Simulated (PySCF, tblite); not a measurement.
**GeH12N2Si3: geometry, infrared bands and NMR shifts**

What infrared bands and NMR shifts should GeH12N2Si3 (`[SiH3]N([SiH3])[SiH2][NH][GeH3]`) show?

Computed with tblite 0.8.0 and PySCF 2.14.0, with density-fitted response routines of our own, on a single molecule in the gas phase. Atoms are numbered from 0 throughout.

## 1. The starting structure

18 atoms, charge 0, multiplicity 1; geometry from: force field or distance geometry start.

Bonds of the start (Å): Si0–N1 1.79, N1–Si2 1.77, N1–Si3 1.79, Si3–N4 1.78, N4–Ge5 1.86, Si0–H6 1.46, Si0–H7 1.47, Si0–H8 1.47, Si2–H9 1.48, Si2–H10 1.47, Si2–H11 1.48, Si3–H12 1.49, Si3–H13 1.47, N4–H14 1.04, Ge5–H15 1.54, Ge5–H16 1.55, Ge5–H17 1.56.

## 2. Relaxing the molecule with GFN2-xTB

Job settings and geometry (Å):

```
{"job": {"kind": "relax", "xc": "GFN2-xTB", "basis": "xTB"}, "charge": 0, "multiplicity": 1}
Si    -1.931900    -0.289700     1.571200
N     -0.668300     0.350500     0.476000
Si    -1.470300     1.147500    -0.889500
Si     0.241600    -1.055700    -0.166500
N      1.571800    -0.506300    -1.212400
Ge     2.750800     0.474400    -0.163300
H     -1.318700    -0.988300     2.700100
H     -2.810900    -1.212100     0.846100
H     -2.737600     0.827200     2.094200
H     -2.358000     0.197500    -1.591800
H     -0.472200     1.666100    -1.830100
H     -2.288600     2.275200    -0.397200
H      0.799100    -1.839600     0.967900
H     -0.655000    -1.935700    -0.930800
H      2.083000    -1.349700    -1.531200
H      3.966400     0.915500    -1.006800
H      2.038800     1.736500     0.394700
H      3.251300    -0.406900     1.017800
```

Launch:

```console
$ OMP_NUM_THREADS=1 python probes_run.py task.json out
```

This one command runs all jobs of the session in turn.

Log:

```text
step      E/eV     max force
  0    -521.12503    1.679
  1    -521.21659    1.238
  2    -521.32901    0.789
  3    -521.36805    0.642
  4    -521.41314    0.428
  5    -521.43183    0.476
  6    -521.49440    0.652
  7    -521.54278    0.648
  8    -521.58756    0.443
  9    -521.61563    0.395
 10    -521.64099    0.363
 11    -521.66445    0.394
 12    -521.68955    0.355
 13    -521.70837    0.284
 14    -521.71999    0.290
 15    -521.72942    0.225
 16    -521.73954    0.218
 17    -521.74867    0.322
 18    -521.75670    0.293
 19    -521.76445    0.237
 20    -521.77031    0.154
 21    -521.77439    0.174
 22    -521.77681    0.190
 23    -521.77921    0.151
 24    -521.78084    0.089
 25    -521.78184    0.068
 26    -521.78256    0.077
 27    -521.78351    0.075
 28    -521.78465    0.082
 29    -521.78558    0.057
 30    -521.78608    0.047
 31    -521.78642    0.044
 32    -521.78686    0.068
 33    -521.78746    0.078
 34    -521.78812    0.061
 35    -521.78864    0.044
 36    -521.78900    0.045
 37    -521.78929    0.049
 38    -521.78961    0.044
 39    -521.78998    0.060
 40    -521.79044    0.064
 41    -521.79093    0.054
 42    -521.79129    0.046
 43    -521.79150    0.035
 44    -521.79166    0.035
 45    -521.79191    0.045
 46    -521.79234    0.067
 47    -521.79288    0.068
 48    -521.79333    0.044
 49    -521.79360    0.041
 50    -521.79386    0.040
 51    -521.79424    0.064
 52    -521.79474    0.073
 53    -521.79519    0.053
 54    -521.79547    0.034
 55    -521.79569    0.039
 56    -521.79602    0.056
 57    -521.79655    0.076
 58    -521.79715    0.069
 59    -521.79755    0.040
 60    -521.79773    0.026
 61    -521.79785    0.030
 62    -521.79802    0.036
 63    -521.79826    0.035
 64    -521.79851    0.038
 65    -521.79870    0.028
 66    -521.79882    0.024
 67    -521.79889    0.024
 68    -521.79897    0.024
 69    -521.79907    0.031
 70    -521.79923    0.039
 71    -521.79948    0.055
 72    -521.79979    0.057
 73    -521.80011    0.039
 74    -521.80043    0.039
 75    -521.80084    0.049
 76    -521.80153    0.086
 77    -521.80224    0.089
 78    -521.80250    0.148
 79    -521.80261    0.136
 80    -521.80305    0.021
 81    -521.80311    0.019
 82    -521.80339    0.034
 83    -521.80356    0.032
 84    -521.80371    0.017
 85    -521.80374    0.011
 86    -521.80376    0.011
 87    -521.80379    0.018
 88    -521.80384    0.027
 89    -521.80391    0.027
 90    -521.80396    0.015
 91    -521.80399    0.013
 92    -521.80402    0.014
 93    -521.80407    0.024
 94    -521.80417    0.036
 95    -521.80431    0.040
 96    -521.80447    0.027
 97    -521.80456    0.019
 98    -521.80463    0.020
 99    -521.80471    0.030
100    -521.80487    0.045
101    -521.80515    0.054
102    -521.80547    0.044
103    -521.80568    0.028
104    -521.80577    0.019
105    -521.80581    0.017
106    -521.80587    0.019
107    -521.80597    0.020
108    -521.80607    0.031
109    -521.80613    0.013
110    -521.80616    0.019
111    -521.80618    0.013
112    -521.80622    0.013
113    -521.80628    0.014
114    -521.80637    0.025
115    -521.80650    0.031
116    -521.80666    0.033
117    -521.80686    0.031
118    -521.80706    0.038
119    -521.80723    0.033
120    -521.80735    0.043
121    -521.80750    0.042
122    -521.80774    0.042
123    -521.80804    0.048
124    -521.80833    0.065
125    -521.80869    0.070
126    -521.80901    0.054
127    -521.80926    0.046
128    -521.80947    0.043
129    -521.80968    0.034
130    -521.80986    0.038
131    -521.80998    0.029
132    -521.81008    0.020
133    -521.81017    0.020
134    -521.81026    0.024
135    -521.81034    0.024
136    -521.81040    0.028
137    -521.81049    0.023
138    -521.81062    0.026
139    -521.81074    0.030
140    -521.81083    0.026
141    -521.81089    0.019
142    -521.81093    0.015
143    -521.81098    0.018
144    -521.81104    0.027
145    -521.81112    0.032
146    -521.81120    0.029
147    -521.81127    0.024
148    -521.81133    0.020
149    -521.81138    0.020
150    -521.81143    0.028
151    -521.81150    0.029
152    -521.81159    0.026
153    -521.81173    0.027
154    -521.81185    0.030
155    -521.81202    0.033
156    -521.81235    0.042
157    -521.81251    0.048
158    -521.81279    0.033
159    -521.81306    0.047
160    -521.81358    0.070
161    -521.81382    0.057
162    -521.81435    0.054
163    -521.81495    0.089
164    -521.81552    0.062
165    -521.81641    0.071
166    -521.81774    0.092
167    -521.81879    0.106
168    -521.81711    0.222
169    -521.82086    0.098
170    -521.82192    0.091
171    -521.81903    0.305
172    -521.82518    0.108
173    -521.82633    0.085
174    -521.82770    0.157
175    -521.82900    0.102
176    -521.83051    0.074
177    -521.83271    0.109
178    -521.83384    0.105
179    -521.83527    0.076
180    -521.83619    0.106
181    -521.83789    0.096
182    -521.83907    0.115
183    -521.83988    0.060
184    -521.84047    0.041
185    -521.84081    0.037
186    -521.84104    0.027
187    -521.84126    0.027
188    -521.84136    0.029
189    -521.84155    0.031
190    -521.84173    0.028
191    -521.84189    0.026
192    -521.84201    0.022
193    -521.84214    0.019
194    -521.84223    0.020
195    -521.84231    0.019
196    -521.84240    0.021
197    -521.84253    0.024
198    -521.84270    0.028
199    -521.84290    0.031
200    -521.84309    0.031
201    -521.84327    0.030
202    -521.84345    0.031
203    -521.84364    0.031
204    -521.84384    0.033
205    -521.84403    0.036
206    -521.84422    0.033
207    -521.84442    0.036
208    -521.84468    0.040
209    -521.84500    0.047
210    -521.84534    0.049
211    -521.84563    0.042
212    -521.84595    0.042
213    -521.84630    0.046
214    -521.84689    0.056
215    -521.84724    0.044
216    -521.84762    0.038
217    -521.84794    0.044
218    -521.84825    0.046
219    -521.84860    0.058
220    -521.84891    0.037
221    -521.84933    0.030
222    -521.84955    0.037
223    -521.85002    0.044
224    -521.85029    0.035
225    -521.85051    0.037
226    -521.85067    0.032
227    -521.85084    0.030
228    -521.85104    0.025
229    -521.85118    0.023
230    -521.85129    0.029
231    -521.85143    0.030
232    -521.85162    0.027
233    -521.85183    0.030
234    -521.85204    0.022
235    -521.85217    0.022
236    -521.85227    0.027
237    -521.85236    0.025
238    -521.85250    0.027
239    -521.85272    0.034
240    -521.85304    0.034
241    -521.85329    0.035
242    -521.85349    0.033
243    -521.85368    0.038
244    -521.85390    0.041
245    -521.85420    0.042
246    -521.85462    0.051
247    -521.85512    0.058
248    -521.85557    0.045
249    -521.85587    0.040
250    -521.85604    0.037
251    -521.85622    0.029
252    -521.85642    0.025
253    -521.85660    0.027
254    -521.85674    0.025
255    -521.85683    0.025
256    -521.85690    0.025
257    -521.85697    0.021
258    -521.85702    0.017
259    -521.85706    0.013
260    -521.85709    0.010
261    -521.85712    0.014
262    -521.85715    0.015
263    -521.85717    0.010
```

The steps of the relaxation: (not every step is listed)

```
step  energy from step 0 (eV)  largest force (eV/Å)
   0                   0.0000                1.6791
   1                  -0.0916                1.2380
   2                  -0.2040                0.7889
   3                  -0.2430                0.6418
   4                  -0.2881                0.4283
   5                  -0.3068                0.4756
   6                  -0.3694                0.6519
   7                  -0.4177                0.6485
   8                  -0.4625                0.4433
  33                  -0.6624                0.0782
  58                  -0.6721                0.0691
  83                  -0.6785                0.0324
 108                  -0.6810                0.0313
 133                  -0.6851                0.0199
 158                  -0.6878                0.0328
 183                  -0.7148                0.0602
 208                  -0.7197                0.0401
 233                  -0.7268                0.0302
 258                  -0.7320                0.0171
 259                  -0.7320                0.0130
 260                  -0.7321                0.0097
 261                  -0.7321                0.0143
 262                  -0.7321                0.0154
 263                  -0.7321                0.0097
```

Close pairs (by a distance rule), those that changed most:

```csv
bond,before (Å),after (Å),change (Å)
Ge5–H16,1.553,1.495,-0.058
N1–Si3,1.794,1.740,-0.054
Si0–N1,1.791,1.739,-0.051
Ge5–H17,1.556,1.505,-0.051
Si3–N4,1.779,1.732,-0.047
N4–Ge5,1.858,1.812,-0.046
Ge5–H15,1.544,1.503,-0.041
N1–Si2,1.773,1.742,-0.031
```

The end geometry stands in the next job.

## 3. Infrared spectrum with GFN2-xTB

Job settings and geometry (Å):

```
{"job": {"kind": "ir", "xc": "GFN2-xTB", "basis": "xTB"}, "charge": 0, "multiplicity": 1}
Si    -1.449628    -0.190325     1.591403
N     -1.118395    -0.259520    -0.114854
Si    -1.582587     1.047584    -1.168087
Si     0.085773    -1.373268    -0.694292
N      1.635271    -0.600287    -0.731797
Ge     2.359070     0.536780     0.478663
H     -0.380974     0.515289     2.317953
H     -1.557622    -1.566886     2.077469
H     -2.719575     0.514998     1.756552
H     -2.858662     1.558147    -0.667071
H     -1.737849     0.495161    -2.513401
H     -0.582017     2.123502    -1.171017
H      0.060591    -2.535884     0.200103
H     -0.217251    -1.739396    -2.078680
H      2.310284    -1.082077    -1.303370
H      3.743245     0.833599    -0.026769
H      1.548853     1.791737     0.539144
H      2.452713    -0.062839     1.856404
```

Log:

```text
mode    cm-1     km/mol
  1      38.6      0.30
  2      58.3      0.17
  3      62.3      0.42
  4      76.6      0.12
  5      89.6      0.35
  6     150.9      0.59
  7     155.6      5.43
  8     222.3      0.57
  9     225.5      0.24
 10     256.1     47.04
 11     300.5     29.80
 12     483.9     10.55
 13     518.7     25.05
 14     528.3     62.89
 15     547.3     58.02
 16     552.8      7.95
 17     567.0     73.80
 18     582.1    104.03
 19     595.6     76.95
 20     603.8     29.14
 21     627.6    106.51
 22     748.0    286.10
 23     759.9     16.50
 24     764.4    178.88
 25     774.1     11.82
 26     782.1    182.23
 27     791.0    346.68
 28     796.6    705.08
 29     798.2    572.15
 30     821.7    278.69
 31     835.4     89.92
 32     844.1    115.75
 33     918.5    130.95
 34     973.7    544.63
 35     988.8    481.55
 36    1143.5    176.99
 37    1918.6    169.56
 38    1988.3    464.58
 39    2042.1    486.88
 40    2155.9    215.64
 41    2189.1    426.28
 42    2204.7    204.76
 43    2242.7    259.05
 44    2245.6    220.41
 45    2250.4     85.53
 46    2261.2    541.03
 47    2267.2    626.20
 48    3455.0      1.56
```

The strongest bands and the atoms that carry them (share of the mass-weighted mode):

```
cm⁻¹  km/mol                                 atoms
 797   705.1  H8 16 %, H11 14 %, H12 14 %, H6 13 %
 798   572.1   H6 19 %, H7 15 %, H9 14 %, H11 12 %
 974   544.6                     N1 73 %, Si3 14 %
 989   481.6                     N1 77 %, Si0 11 %
1988   464.6                    H15 54 %, H17 36 %
2042   486.9                    H16 82 %, H15 15 %
2261   541.0                    H10 48 %, H13 43 %
2267   626.2                      H8 65 %, H9 29 %
```

## 4. Nuclear shieldings: PBE0/pcSseg-1

Settings changed since step 3:

```diff
@@ -1,2 +1,2 @@
-{"job": {"kind": "ir", "xc": "GFN2-xTB", "basis": "xTB"}, "charge": 0, "multiplicity": 1}
+{"job": {"kind": "nmr", "xc": "PBE0", "basis": "pcSseg-1"}, "charge": 0, "multiplicity": 1}
 Si    -1.449628    -0.190325     1.591403
```

With the program's defaults for keys left out, this is: GIAO PBE0/pcSseg-1 NMR shielding, non-relativistic, gas phase.

Log:

```text
coarse grid: 66560 points
cycle   1  E = -3061.1378650326  dE = -3.740e-01  |g| = 1.019e+00  |ddm| = 3.932e+00
cycle   2  E = -3061.0183746858  dE =  1.195e-01  |g| = 1.216e+00  |ddm| = 1.422e+00
cycle   3  E = -3061.2367294204  dE = -2.184e-01  |g| = 1.976e-01  |ddm| = 1.069e+00
cycle   4  E = -3061.2450001243  dE = -8.271e-03  |g| = 5.951e-02  |ddm| = 2.161e-01
cycle   5  E = -3061.2454241670  dE = -4.240e-04  |g| = 8.935e-03  |ddm| = 4.228e-02
cycle   6  E = -3061.2454355524  dE = -1.139e-05  |g| = 3.822e-03  |ddm| = 9.622e-03
cycle   7  E = -3061.2454383064  dE = -2.754e-06  |g| = 1.222e-03  |ddm| = 3.974e-03
final grid: 135264 points
cycle   8  E = -3061.2453913460  dE =  4.069e-07  |g| = 1.923e-03  |ddm| = 3.446e-03
cycle   9  E = -3061.2453898533  dE =  1.493e-06  |g| = 3.261e-03  |ddm| = 4.341e-03
cycle  10  E = -3061.2453921528  dE = -2.300e-06  |g| = 1.146e-04  |ddm| = 2.665e-03
cycle  11  E = -3061.2453921552  dE = -2.438e-09  |g| = 2.201e-05  |ddm| = 1.167e-04
cycle  12  E = -3061.2453921553  dE = -5.639e-11  |g| = 3.934e-06  |ddm| = 1.822e-05
converged SCF energy = -3061.2453921553

GIAO shielding tensors (ppm)
atom      isotropic    diamagn.    paramagn.     s11        s22        s33       span
  0 Si     393.292     881.077    -487.785    344.782    364.278    470.815    126.033
  1 N      254.488     333.349     -78.862    208.673    268.829    285.961     77.289
  2 Si     392.794     880.855    -488.062    344.988    362.329    471.064    126.075
  3 Si     371.646     881.823    -510.176    341.765    361.325    411.850     70.085
  4 N      260.193     327.209     -67.016    222.784    242.299    315.497     92.713
  5 Ge    1481.695    2756.761   -1275.066   1351.025   1454.891   1639.171    288.146
  6 H       26.523      31.077      -4.553     21.756     26.921     30.892      9.136
  7 H       26.756      30.103      -3.347     23.388     24.810     32.071      8.683
  8 H       26.827      30.143      -3.316     23.216     25.242     32.022      8.806
  9 H       26.863      30.002      -3.139     23.209     25.291     32.089      8.880
 10 H       26.825      29.880      -3.055     23.352     24.939     32.183      8.832
 11 H       26.612      30.667      -4.055     22.102     26.287     31.447      9.345
 12 H       26.410      30.928      -4.518     22.556     24.931     31.744      9.187
 13 H       26.514      30.700      -4.186     22.796     24.621     32.125      9.329
 14 H       32.488      31.861       0.628     22.102     28.975     46.389     24.287
 15 H       27.277      28.763      -1.486     20.349     22.384     39.097     18.748
 16 H       27.159      30.964      -3.805     20.188     23.932     37.357     17.169
 17 H       27.042      29.707      -2.665     20.458     22.316     38.353     17.895
```

Run time: 62 s. Hardware: 1 thread of Intel Xeon at 2.70GHz, shared host; peak memory 1 GiB.

Shifts follow as δ = σ(reference) − σ, with reference shieldings (ppm) from runs at the same level and on the same kind of geometry: 1H TMS 31.72, 29Si TMS 349.2, 15N NH3 267.7, 73Ge GeMe4 1331. The references are single molecules in the gas phase, so shifts against H2O, NH3, PH3, H3PO4 or CFCl3 are not on the usual liquid scales and can be off by tens of ppm. Atoms listed in one row are averaged.

| atoms | environment | σ (ppm) | δ (ppm) |
| --- | --- | --- | --- |
| H12, H13 | hydrogen on a silicon bonded to 2 N | 26.46 | 5.25 |
| H6, H7, H8, H9, H10, H11 | hydrogen on a silicon bonded to N | 26.73 | 4.98 |
| H15, H16, H17 | hydrogen on a germanium bonded to N | 27.16 | 4.56 |
| H14 | hydrogen on a nitrogen bonded to Ge, Si | 32.49 | -0.77 |
| Si3 | silicon bonded to 2 N, 2 H | 371.6 | -22.5 |
| Si0, Si2 | silicon bonded to N, 3 H | 393.0 | -43.9 |
| N1 | nitrogen bonded to 3 Si | 254.5 | 13.2 |
| N4 | nitrogen bonded to Ge, Si, H | 260.2 | 7.5 |
| Ge5 | germanium bonded to N, 3 H | 1482 | -151 |

The run also stored atomic charges by several schemes (e):

| atoms | Mulliken | IAO | Hirshfeld | ESP fit |
| --- | --- | --- | --- | --- |
| Si0, Si2 | 0.62 | 0.74 | 0.34 | 0.45 |
| N1 | -1.08 | -1.03 | -0.34 | -0.49 |
| Si3 | 0.91 | 0.99 | 0.38 | 0.55 |
| N4 | -0.88 | -0.92 | -0.34 | -0.72 |
| Ge5 | 0.41 | 0.62 | 0.35 | 0.35 |

Mayer bond orders: Si0–N1 0.90, N1–Si2 0.89, N1–Si3 0.89, Si3–N4 0.96, N4–Ge5 0.86.

## 5. Results

| quantity | value |
| --- | --- |
| strongest single infrared mode (GFN2-xTB) | 797 cm⁻¹, 705 km/mol |
| zero-point energy (GFN2-xTB) | 67.5 kcal/mol |
| 1H shifts against TMS (PBE0/pcSseg-1, means over atoms taken as alike) | 5.25, 4.98, 4.56, -0.77 ppm |
| 29Si shifts against TMS (PBE0/pcSseg-1, means over atoms taken as alike) | -22.5, -43.9 ppm |
| 15N shifts against NH3 (PBE0/pcSseg-1) | 13.2, 7.5 ppm |
| 73Ge shifts against GeMe4 (PBE0/pcSseg-1) | -151 ppm |

The optimisation took 263 steps and gained 0.732 eV; among the close pairs (by a distance rule), Ge5–H16 changed most, from 1.553 to 1.495 Å. All 48 modes are real, so the xTB geometry is a minimum. GFN2-xTB is a fitted tight-binding method: band positions and strengths are rough. Its intensities can rank the bands wrongly. At PBE0/pcSseg-1: The largest span, 288 ppm, is at Ge5, where the paramagnetic term is -1275 ppm. Spin-orbit coupling is left out, which matters for shieldings and couplings at and beside the heavy atoms.
